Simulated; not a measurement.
# CH₃GaSe: geometry optimisation

Aim: relax CH₃GaSe at this level.

The runs use an electronic-structure code; RKS PBE-D4/def2-SVP.

## (1) The starting structure

SMILES `[GaH2][CH]=[Se]`, 6 atoms, charge 0, spin multiplicity 1.

Atoms are counted from 1 here; the program's logs count them from 0.

Bond lengths: Ga1–C2 1.975 Å, Ga1–Se3 2.782 Å, Ga1–H4 1.571 Å, Ga1–H5 1.571 Å, C2–Se3 1.789 Å, C2–H6 1.108 Å. Angles: C2–Ga1–Se3 39.8°, C2–Ga1–H4 116.9°, C2–Ga1–H5 116.7°, Se3–Ga1–H4 109.3°, Se3–Ga1–H5 109.1°, H4–Ga1–H5 126.3°, Ga1–C2–Se3 95.2°, Ga1–C2–H6 143.8°, Se3–C2–H6 121.0°, Ga1–Se3–C2 45.0°.

Geometry (Å):

```xyz
6

Ga   -0.5795    0.2843   -0.6957
C     0.3956   -0.0442    0.9904
Se    1.5436   -1.2222    0.2857
H    -1.7869   -0.6685   -1.0172
H    -0.0185    1.4198   -1.6254
H     0.4457    0.2308    2.0622
```

## (2) Relaxation

input.yaml reads:

```yaml
crystal:
  periodic: [false, false, false]
  atoms:
    - { symbol: Ga, position_ang: [-0.579541, 0.284281, -0.695749] }
    - { symbol: C, position_ang: [0.395616, -0.044207, 0.990437] }
    - { symbol: Se, position_ang: [1.54359, -1.222194, 0.285726] }
    - { symbol: H, position_ang: [-1.786904, -0.668492, -1.017245] }
    - { symbol: H, position_ang: [-0.018495, 1.41977, -1.625417] }
    - { symbol: H, position_ang: [0.445744, 0.230842, 2.062247] }
basis:
  gaussian: { orbitals: def2-SVP }
hamiltonian:
  xc: pbe
  dispersion: d4
output:
  forces: true
relax:
  f_tol: 0.003
  max_steps: 120
```

Command:

```sh
dft run input.yaml --threads 1 --pin off --max-ram 2560MiB --backend cpu --events-out ev --progress --plain --runs-dir out
```

Standard output (excerpt; [...] marks lines left out):

```text
Warning: RAYON_NUM_THREADS=1 ignored (pool sized by the plan → 1); use --threads N
[...]
Functional definition: PBE
[...]
1033 factors; their error is unknown
[...]
mean field -118777.27400945 eV, -4364.9843097193 hartree, gradient 5.0e-5 eV, S^2 0.000000; 0 other end points of the search recorded, 0 dependent functions left out
[...]
reference -118777.27404508 eV, -4364.9843110288 hartree; 37, 37 occupied and 56, 56 virtual orbitals, 1033 factors
relax step   1: F+E_penalty+E_count = -118777.41537373 eV  Δ(F+E_penalty+E_count) = +0.000e0 eV  max|allowed force component| = 1.004e-2 eV/Å  Δτ_max = 0.0000 Å  (26 SCF iters, accepted)
[...]
relax step   3: F+E_penalty+E_count = -118777.41542443 eV  Δ(F+E_penalty+E_count) = +1.220e-5 eV  max|allowed force component| = 1.098e-2 eV/Å  Δτ_max = 0.0021 Å  (22 SCF iters, rejected (line search))
[...]
relax step   4: F+E_penalty+E_count = -118777.41543951 eV  Δ(F+E_penalty+E_count) = -2.881e-6 eV  max|allowed force component| = 1.732e-3 eV/Å  Δτ_max = 0.0005 Å  (19 SCF iters, accepted)
1033 factors; their error is unknown
mean field -118777.27407451 eV, -4364.9843121104 hartree, gradient 3.3e-5 eV, S^2 0.000000; 1 other end points of the search recorded, 0 dependent functions left out
[...]
reference -118777.27411014 eV, -4364.9843134197 hartree; 37, 37 occupied and 56, 56 virtual orbitals, 1033 factors
Total energy: -118777.41547514 eV, -4364.9895084875 hartree
Atom 0 at    -0.579184     0.285318    -0.697643 Å, force    -0.000288     0.000274     0.000413 eV/Å
Atom 1 at     0.395546    -0.044601     0.988664 Å, force    -0.001732     0.001125    -0.000811 eV/Å
Atom 2 at     1.544245    -1.222710     0.285922 Å, force     0.001398    -0.001239    -0.000395 eV/Å
Atom 3 at    -1.786633    -0.670105    -1.012010 Å, force     0.000247     0.000021     0.000066 eV/Å
Atom 4 at    -0.016720     1.422023    -1.625600 Å, force     0.000093    -0.000136    -0.000074 eV/Å
Atom 5 at     0.442756     0.230075     2.060666 Å, force     0.000282    -0.000045     0.000800 eV/Å
Dipole moment:     0.013695     0.061000     0.247443 e Å
```

It took 31 s on 1 thread of Intel Xeon at 2.50GHz (Skylake/Cascade Lake), shared host; peak memory 0.14 GiB.

Step by step:

```tsv
step	energy from step 1 (eV)	largest force component (eV/Å)
1	0.0000	0.0100
2	-0.0001	0.0060
3	-0.0001	0.0110
4	-0.0001	0.0017
```

Bonds that changed most:

```tsv
bond	before (Å)	after (Å)	change (Å)
Ga1–Se3	2.782	2.784	+0.002
Ga1–H5	1.571	1.571	+0.000
Ga1–H4	1.571	1.571	+0.000
C2–Se3	1.789	1.789	-0.000
Ga1–C2	1.975	1.975	+0.000
C2–H6	1.108	1.108	-0.000
```

## (3) What came out

| quantity | value |
| --- | --- |
| energy gained | 0.0001 eV |
| root mean square move | 0.003 Å |
| dipole moment | 1.23 D |

Bond lengths: Ga1–C2 1.975 Å, Ga1–Se3 2.784 Å, Ga1–H4 1.571 Å, Ga1–H5 1.571 Å, C2–Se3 1.789 Å, C2–H6 1.108 Å. Angles: C2–Ga1–Se3 39.8°, C2–Ga1–H4 116.6°, C2–Ga1–H5 116.6°, Se3–Ga1–H4 109.1°, Se3–Ga1–H5 109.1°, H4–Ga1–H5 126.6°, Ga1–C2–Se3 95.2°, Ga1–C2–H6 143.7°, Se3–C2–H6 121.1°, Ga1–Se3–C2 45.0°. No frequencies were computed here.
